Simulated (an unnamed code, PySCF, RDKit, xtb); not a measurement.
# C2HGaO−: from the formula to a structure, part 2 of 2

Only the formula C2HGaO− is given (charge -1, odd number of electrons). Aim: find the structure of lowest free energy at 600 K, then its properties.

xtb, the unnamed code and PySCF; isolated molecules. Earlier steps stand in the parts before.

**11. c431ar at MP2/def2-TZVPPD**

Contents of input.yaml:

```yaml
crystal:
  periodic: [false, false, false]
  atoms:
    - {symbol: C, position_ang: [-0.772433, -0.885089, 0.505842]}
    - {symbol: C, position_ang: [0.175896, -1.691268, 0.906517]}
    - {symbol: Ga, position_ang: [0.518308, -1.340753, 2.936626]}
    - {symbol: O, position_ang: [-1.642301, -0.124436, 0.200541]}
    - {symbol: H, position_ang: [0.677480, -2.412039, 0.253501]}
basis:
  gaussian:
    orbitals: def2-TZVPPD.json
magnetization:
  spin_polarized: true
  initial_magnetization: 1
correlation:
  method: mp2
  frozen_orbitals: {O: 1, Ga: 9, C: 1, H: 0}
total_charge: -1
```

The basis set def2-TZVPPD is read from a file made from the Basis Set Exchange's data (not shown).

Started as:

```console
$ dft run input.yaml --threads 2 --pin off --max-ram 4350MiB --events-out events.jsonl --progress --plain --runs-dir runs
```

The program printed, shortened:

```text
Warning: RAYON_NUM_THREADS=2 ignored (pool sized by the plan → 2); use --threads N
Functional definition: HF
  name "HF"
[...]
1138 factors; integrals over basis functions are off by at most 8.1e-4 eV
[...]
mean field -56448.84473432 eV, -2074.4567815850 hartree, gradient 5.5e-6 eV, S^2 0.774032; 6 other end points of the search recorded, 0 dependent functions left out
12 core orbitals not correlated: weight in the atoms' cores, before any rotation towards them, 1.000 or more for the frozen orbitals, at most 0.000 for the correlated occupied ones
reference -56448.84473432 eV, -2074.4567815850 hartree; 15, 14 occupied and 158, 159 virtual orbitals, 1138 factors
second order -20.42429345 eV of doubles, -0.00000000 eV of singles
Total energy: -56469.26902777 eV, -2075.2073605252 hartree
```

It took 19 s on 2 threads of Arm Neoverse V1, shared host.

**12. c117ar at CCSD(T)/def2-SVPD**

Contents of input.yaml:

```yaml
crystal:
  periodic: [false, false, false]
  atoms:
    - {symbol: C, position_ang: [-0.783930, -1.342234, 2.317885]}
    - {symbol: C, position_ang: [-0.169971, -1.413623, 1.191623]}
    - {symbol: Ga, position_ang: [-0.029550, -0.927224, -0.585920]}
    - {symbol: O, position_ang: [-1.297946, -1.331659, 3.410855]}
    - {symbol: H, position_ang: [1.175033, -1.491776, -1.510760]}
basis:
  gaussian:
    orbitals: def2-SVPD
correlation:
  method: ccsd_t
  frozen_orbitals: {O: 1, Ga: 9, C: 1, H: 0}
scf:
  omitted_lower_state_checks: [cluster_reference]
magnetization:
  spin_polarized: true
  initial_magnetization: 1
total_charge: -1
```

Started as:

```console
$ dft run input.yaml --threads 2 --pin off --max-ram 4350MiB --events-out events.jsonl --progress --plain --runs-dir runs
```

The program printed, shortened:

```text
Warning: RAYON_NUM_THREADS=2 ignored (pool sized by the plan → 2); use --threads N
[... 2 set-up lines as earlier in the session ...]
[...]
1070 factors; integrals over basis functions are off by at most 1.1e-3 eV
[...]
mean field -56437.03726484 eV, -2074.0228650850 hartree, gradient 6.0e-6 eV, S^2 0.771011; 3 other end points of the search recorded, 0 dependent functions left out
12 core orbitals not correlated: weight in the atoms' cores, before any rotation towards them, 1.000 or more for the frozen orbitals, at most 0.000 for the correlated occupied ones
reference -56437.03726484 eV, -2074.0228650850 hartree; 15, 14 occupied and 82, 83 virtual orbitals, 1070 factors
second order -18.10064692 eV of doubles, -0.00000000 eV of singles
cycle   1  -17.09037657 eV  change     1.0e0 eV  update   1.5e-1
[...]
cycle  13  -17.95484818 eV  change    1.0e-5 eV  update   2.3e-5
perturbative correction -0.91847645 eV, -0.0337533868 hartree
Total energy: -56455.91058946 eV, -2074.7164469722 hartree
Checks for a lower state left out: cluster_reference
```

Wall time 45 s (2 threads of Arm Neoverse V1, shared host); peak memory 1 GiB.

**13. Free energies and the winner**

Energies in kcal/mol from c431ar; G adds the thermal terms to the CCSD(T)/def2-SVPD + MP2/def2-TZVPPD - MP2/def2-SVPD energy. The columns left of the relaxed level are at the tight-binding geometries, except for labels with r, relaxed at the screening level.

```
 label            SMILES     spin  r2SCAN-D4/def2-SVPD  r2SCAN-D4/def2-SVPD, relaxed  HF/def2-SVPD  MP2/def2-SVPD  CCSD(T)/def2-SVPD + MP2/def2-TZVPPD - MP2/def2-SVPD    G  share at equilibrium     T1
c431ar  [O][C][CH][Ga] ‡  doublet                  0.0                           0.0           0.0            0.0                                                  0.0  0.0                98.4 %  0.021
c117ar    [O-]C#[C][GaH]  doublet                  5.0                           5.0           6.7            2.2                                                  7.4  4.9                 1.6 %  0.021
```

‡ marks the bonded skeleton alone, with all bonds drawn single: no Lewis structure was assigned that passes a check against the bond lengths.

Lowest found: c431ar, `[O][C][CH][Ga]` ‡, a doublet of point group Cs. Bond lengths: C1–C2 1.308 Å, C2–Ga3 2.088 Å, C1–O4 1.195 Å, C2–H5 1.094 Å. Angles: C1–C2–Ga3 108.3°, C2–C1–O4 176.9°, C1–C2–H5 123.8°, Ga3–C2–H5 128.0°.

```xyz
5

C    -0.7724   -0.8851    0.5058
C     0.1759   -1.6913    0.9065
Ga    0.5183   -1.3408    2.9366
O    -1.6423   -0.1244    0.2005
H     0.6775   -2.4120    0.2535
```

‡ marks the bonded skeleton alone, with all bonds drawn single: no Lewis structure was assigned that passes a check against the bond lengths.

**14. Density, orbitals and dipole (PBE0/def2-TZVPD)**

Contents of input.yaml:

```yaml
crystal:
  periodic: [false, false, false]
  atoms:
    - {symbol: C, position_ang: [-0.772433, -0.885089, 0.505842]}
    - {symbol: C, position_ang: [0.175896, -1.691268, 0.906517]}
    - {symbol: Ga, position_ang: [0.518308, -1.340753, 2.936626]}
    - {symbol: O, position_ang: [-1.642301, -0.124436, 0.200541]}
    - {symbol: H, position_ang: [0.677480, -2.412039, 0.253501]}
basis:
  gaussian: {orbitals: def2-TZVPD}
total_charge: -1
magnetization: {spin_polarized: true, initial_magnetization: 1}
hamiltonian: {xc: pbe0}
output: {forces: true, orbitals: {seedname: orbitals}}
```

Started as:

```console
$ dft run input.yaml --threads 2 --pin off --max-ram 4350MiB --events-out events.jsonl --progress --plain --runs-dir runs
```

The program printed, shortened:

```text
Warning: RAYON_NUM_THREADS=2 ignored (pool sized by the plan → 2); use --threads N
Functional definition: PBE0
  name "PBE0"
[...]
1007 factors; their error is unknown
[...]
mean field -56504.76452925 eV, -2076.5117961451 hartree, gradient 9.1e-6 eV, S^2 0.755211; 2 other end points of the search recorded, 0 dependent functions left out
[...]
reference -56504.76456466 eV, -2076.5117974464 hartree; 27, 26 occupied and 150, 151 virtual orbitals, 1007 factors
Total energy: -56504.76456466 eV, -2076.5117974464 hartree
Atom 0 at    -0.772433    -0.885089     0.505842 Å, force    -0.107284     0.087805    -0.055244 eV/Å
Atom 1 at     0.175896    -1.691268     0.906517 Å, force    -0.519707     0.322380    -0.570438 eV/Å
Atom 2 at     0.518308    -1.340753     2.936626 Å, force     0.033452     0.003875     0.109072 eV/Å
Atom 3 at    -1.642301    -0.124436     0.200541 Å, force     0.785394    -0.682705     0.287590 eV/Å
Atom 4 at     0.677480    -2.412039     0.253501 Å, force    -0.191856     0.268644     0.229020 eV/Å
Dipole moment:     0.066024    -0.177115    -0.327617 e Å
```

Wall time 12 s (2 threads of Arm Neoverse V1, shared host).

**15. Frequencies after a tight-binding relaxation (GFN2-xTB)**

Contents of start.xyz:

```xyz
5
c431ar
C     -0.772433    -0.885089     0.505842
C      0.175896    -1.691268     0.906517
Ga     0.518308    -1.340753     2.936626
O     -1.642301    -0.124436     0.200541
H      0.677480    -2.412039     0.253501
```

Started as:

```console
$ xtb start.xyz --gfn 2 --ohess tight --chrg -1 --uhf 1
```

The program printed, shortened:

```text
* xtb version 6.7.1
[...]
          :  # basis functions                  23          :
[...]
          :  # electrons                        19          :
[...]
          :  Hamiltonian                  GFN2-xTB          :
[...]
          :  net charge                         -1          :
          :  unpaired electrons                  1          :
[...]
   *** convergence criteria satisfied after 13 iterations ***
[...]
   *** GEOMETRY OPTIMIZATION CONVERGED AFTER 15 ITERATIONS ***
[...]
   *** convergence criteria satisfied after 3 iterations ***
[...]
         ::                     SUMMARY                     ::
         :::::::::::::::::::::::::::::::::::::::::::::::::::::
         :: total energy             -10.138788368837 Eh    ::
         :: gradient norm              0.000261652966 Eh/a0 ::
         :: HOMO-LUMO gap              1.874827636356 eV    ::
         ::.................................................::
         :: SCC energy               -10.235943823951 Eh    ::
         :: -> isotropic ES            0.141162648298 Eh    ::
         :: -> anisotropic ES          0.005022326078 Eh    ::
         :: -> anisotropic XC          0.000608631093 Eh    ::
         :: -> dispersion             -0.002890509920 Eh    ::
         :: repulsion energy           0.097155455114 Eh    ::
         :: add. restraining           0.000000000000 Eh    ::
         :: total charge              -1.000000000000 e     ::
         :::::::::::::::::::::::::::::::::::::::::::::::::::::
[...]
        10        1.0000           -0.0637912              -1.7358 (HOMO)
        11                          0.0051073               0.1390 (LUMO)
[...]
     #   Z          covCN         q      C6AA      α(0)
     1   6          2.657     0.142    24.882     8.161
     2   6          2.766    -0.233    34.240     9.583
     3  31          1.684    -0.314   229.546    34.124
     4   8          0.855    -0.533    24.529     6.640
     5   1          0.923    -0.062     4.399     3.280
[...]
          | TOTAL ENERGY              -10.138788368830 Eh   |
          | TOTAL ENTHALPY            -10.113757279412 Eh   |
          | TOTAL FREE ENERGY         -10.147334357330 Eh   |
          | GRADIENT NORM               0.000260632464 Eh/α |
[...]
```

**16. Electronic excitations (TD-CAM-B3LYP/def2-SVPD)**

Contents of geometry.xyz:

```xyz
5
C2HGaO
C     -0.772433    -0.885089     0.505842
C      0.175896    -1.691268     0.906517
Ga     0.518308    -1.340753     2.936626
O     -1.642301    -0.124436     0.200541
H      0.677480    -2.412039     0.253501
```

Contents of job.py:

```python
from pyscf import gto, dft, tdscf

mol = gto.Mole()
mol.atom = 'geometry.xyz'
mol.verbose = 3
mol.max_memory = 3100
mol.charge = -1
mol.spin = 1
mol.basis = 'def2-svpd'
mol.build()

mf = dft.UKS(mol)
mf.xc = 'cam-b3lyp'
mf = mf.density_fit(auxbasis='def2-universal-jkfit')
mf.max_cycle = 100
mf.grids.level = 2
mf.kernel()
if not mf.converged:
    mf = mf.newton().run(mf.mo_coeff, mf.mo_occ)

e_tot = mf.e_tot
print('E(%s) = %.9f' % ('CAM-B3LYP', e_tot))

td = tdscf.TDA(mf)
td.nstates = 5
td.kernel()
td.analyze()
roots = td.e * 27.211386
osc = td.oscillator_strength()
print('state   eV      nm      f')
for i, (w, f) in enumerate(zip(roots, osc), 1):
    print('%3d %9.4f %8.1f %9.5f' % (i, w, 1239.842 / w, f))
```

Started as:

```console
$ OMP_NUM_THREADS=2 python job.py
```

The program printed:

```text
WARN: HOMO -0.0687687940979425 >= LUMO -0.0687687940979429

converged SCF energy = -2076.56993055803  <S^2> = 0.7548691  2S+1 = 2.0048632
E(CAM-B3LYP) = -2076.569930558
Excitation energies (eV)
[0.36969719 1.45652209 1.90484321 2.43493685 2.79781153]

** Excitation energies and oscillator strengths **
state   eV      nm      f
  1    0.3697   3353.7   0.00001
  2    1.4565    851.2   0.05063
  3    1.9048    650.9   0.01578
  4    2.4349    509.2   0.02810
  5    2.7978    443.1   0.00201
```

The roots found:

```
excited state  energy (eV)  strength
            1        0.370    0.0000
            2        1.457    0.0506
            3        1.905    0.0158
            4        2.435    0.0281
            5        2.798    0.0020
```

**17. One electron fewer at the same geometry (PBE0/def2-TZVPD)**

input.yaml: that of step 14 with these lines changed.

```diff
@@ -9,6 +9,5 @@
 basis:
-  gaussian: {orbitals: def2-TZVPD}
-total_charge: -1
-magnetization: {spin_polarized: true, initial_magnetization: 1}
-hamiltonian: {xc: pbe0}
-output: {forces: true, orbitals: {seedname: orbitals}}
+  gaussian:
+    orbitals: def2-TZVPD
+hamiltonian:
+  xc: {name: PBE0}
```

Started as:

```console
$ dft run input.yaml --threads 2 --pin off --max-ram 4350MiB --events-out events.jsonl --progress --plain --runs-dir runs
```

The program printed:

```text
Warning: RAYON_NUM_THREADS=2 ignored (pool sized by the plan → 2); use --threads N
[... 2 set-up lines as earlier in the session ...]
  parameter a = 0.25
  parameter kappa = 0.804
  parameter beta = 0.06672455060314922
  exchange = (1 - a)*pbe_x(kappa = kappa, mu = beta*pi^2/3) + a*exact_x
  correlation = pbe_c(beta = beta)
1007 factors; their error is unknown
mean field evaluation 1: about -56497.1183 eV, gradient 5.7e1 eV
mean field evaluation 2: about -56470.5588 eV, gradient 1.0e2 eV
mean field evaluation 4: about -56503.5143 eV, gradient 1.7e1 eV
mean field evaluation 8: about -56504.2070 eV, gradient 8.1e-2 eV
mean field evaluation 16: about -56504.3899 eV, gradient 4.5e-5 eV
mean field -56504.38990965 eV, -2076.4980291287 hartree, gradient 4.6e-5 eV, S^2 0.000000; 0 other end points of the search recorded, 0 dependent functions left out
reference -56504.38994411 eV, -2076.4980303949 hartree; 26, 26 occupied and 151, 151 virtual orbitals, 1007 factors
Total energy: -56504.38994411 eV, -2076.4980303949 hartree
```

Run time: 3.9 s. Hardware: 2 threads of Arm Neoverse V1, shared host.

Difference from the parent: 0.37 eV. Only this spin of the product was run; a higher spin can lie lower.

**18. The quartet at the same geometry (PBE0/def2-TZVPD)**

input.yaml: that of step 17 with these lines changed.

```diff
@@ -9,5 +9,5 @@
 basis:
-  gaussian:
-    orbitals: def2-TZVPD
-hamiltonian:
-  xc: {name: PBE0}
+  gaussian: {orbitals: def2-TZVPD}
+total_charge: -1
+magnetization: {spin_polarized: true, initial_magnetization: 3}
+hamiltonian: {xc: {name: PBE0}}
```

Started as:

```console
$ dft run input.yaml --threads 2 --pin off --max-ram 4350MiB --events-out events.jsonl --progress --plain --runs-dir runs
```

The program printed, shortened:

```text
Warning: RAYON_NUM_THREADS=2 ignored (pool sized by the plan → 2); use --threads N
[... 7 set-up lines as earlier in the session ...]
1007 factors; their error is unknown
mean field evaluation 1: about -56495.7367 eV, gradient 2.9e1 eV
mean field evaluation 2: about -56459.4117 eV, gradient 8.2e1 eV
mean field evaluation 4: about -56501.6944 eV, gradient 8.0e0 eV
mean field evaluation 8: about -56502.1319 eV, gradient 2.6e-1 eV
mean field evaluation 16: about -56502.3160 eV, gradient 2.0e-3 eV
mean field -56502.31603772 eV, -2076.4218157407 hartree, gradient 1.4e-5 eV, S^2 3.753217; 0 other end points of the search recorded, 0 dependent functions left out
reference -56502.31607407 eV, -2076.4218170765 hartree; 28, 25 occupied and 149, 152 virtual orbitals, 1007 factors
Total energy: -56502.31607407 eV, -2076.4218170765 hartree
```

It took 6.9 s on 2 threads of Arm Neoverse V1, shared host.

It lies 2.45 eV above the doublet.

**19. Stability of the SCF solution (PBE0/def2-SVP)**

Contents of job.py:

```python
# C2HGaO
from pyscf import gto, dft

mol = gto.M(
    atom=[
    ('C', (-0.772433, -0.885089, 0.505842)),
    ('C', (0.175896, -1.691268, 0.906517)),
    ('Ga', (0.518308, -1.340753, 2.936626)),
    ('O', (-1.642301, -0.124436, 0.200541)),
    ('H', (0.677480, -2.412039, 0.253501)),
],
    spin=1,
    basis='def2-svp',
    charge=-1,
    verbose=3,
    max_memory=3100,
)

calc0 = dft.UKS(mol)
calc0.xc = 'pbe0'
calc0 = calc0.density_fit(auxbasis='def2-universal-jkfit')
calc0.max_cycle = 100
calc0.grids.level = 3
calc0.kernel()
if not calc0.converged:
    calc0 = calc0.newton().run(calc0.mo_coeff, calc0.mo_occ)

energy = calc0.e_tot
print('E = %.10f Eh' % energy)
mo_i, mo_e, stable_i, stable_e = calc0.stability(internal=True, external=True, return_status=True)
print('stable: internal', stable_i, 'external', stable_e)
```

Started as:

```console
$ OMP_NUM_THREADS=2 python job.py
```

The program printed:

```text
WARN: HOMO -0.0926644088691315 >= LUMO -0.0926644088691289

converged SCF energy = -2076.08344521267  <S^2> = 0.7540336  2S+1 = 2.0040295
E = -2076.0834452127 Eh
<class 'pyscf.df.df_jk.DFUKS'> wavefunction is stable in the internal stability analysis
<class 'pyscf.df.df_jk.DFUKS'> wavefunction is stable in the real -> complex stability analysis
<class 'pyscf.df.df_jk.DFUKS'> wavefunction has an UHF/UKS -> GHF/GKS instability
stable: internal True external False
```

The stability test raises a flag; for an open shell a flag towards a general spinor solution can be the free rotation of the spin.

**20. Results**

This closing draws on all 2 parts.

| quantity | value |
| --- | --- |
| lowest structure found | [O][C][CH][Ga] ‡, doublet, Cs |
| next finalist | [O-]C#[C][GaH], doublet, 4.9 kcal/mol higher in G |
| share at equilibrium, among the finalists | 98.4 % |
| funnel | 80 starts, 19 minima at GFN2-xTB, 9 screening runs, 3 rescued, 4 relaxed, 2 ranked |
| harmonic wavenumbers, lowest and highest (r2SCAN-D4/def2-SVPD) | 108 and 3128 cm⁻¹ |
| rotational constants, same geometry | 0.6996, 0.07391, 0.06684 cm⁻¹ |
| HOMO energy (highest over α and β) (PBE0/def2-TZVPD) | 1.31 eV |
| LUMO energy (lowest over α and β) (PBE0/def2-TZVPD) | 3.31 eV |
| lowest excitation (TD-CAM-B3LYP/def2-SVPD) | 0.37 eV (f = 0.000) |
| strongest of the states computed, same level | 1.46 eV (f = 0.051) |
| vertical detachment energy | 0.37 eV |
| vertical quartet less doublet | +2.45 eV |

**Reading.** The search ends on `[O][C][CH][Ga]` ‡. Among the finalists first place is clear (4.9 kcal/mol); structures outside the list aren't covered. r2SCAN-D4/def2-SVPD, r2SCAN-D4/def2-SVPD, relaxed, HF/def2-SVPD and MP2/def2-SVPD already put its bonding pattern lowest among the structures in one piece. In an anion, excitations above the detachment energy lie in the continuum and hang on the basis, so they needn't be bound states. The stability test raises a flag; for an open shell a flag towards a general spinor solution can be the free rotation of the spin. The search is not exhaustive (a finite list of starts, one conformer a finalist), so a lower isomer can't be ruled out.

‡ marks the bonded skeleton alone, with all bonds drawn single: no Lewis structure was assigned that passes a check against the bond lengths.
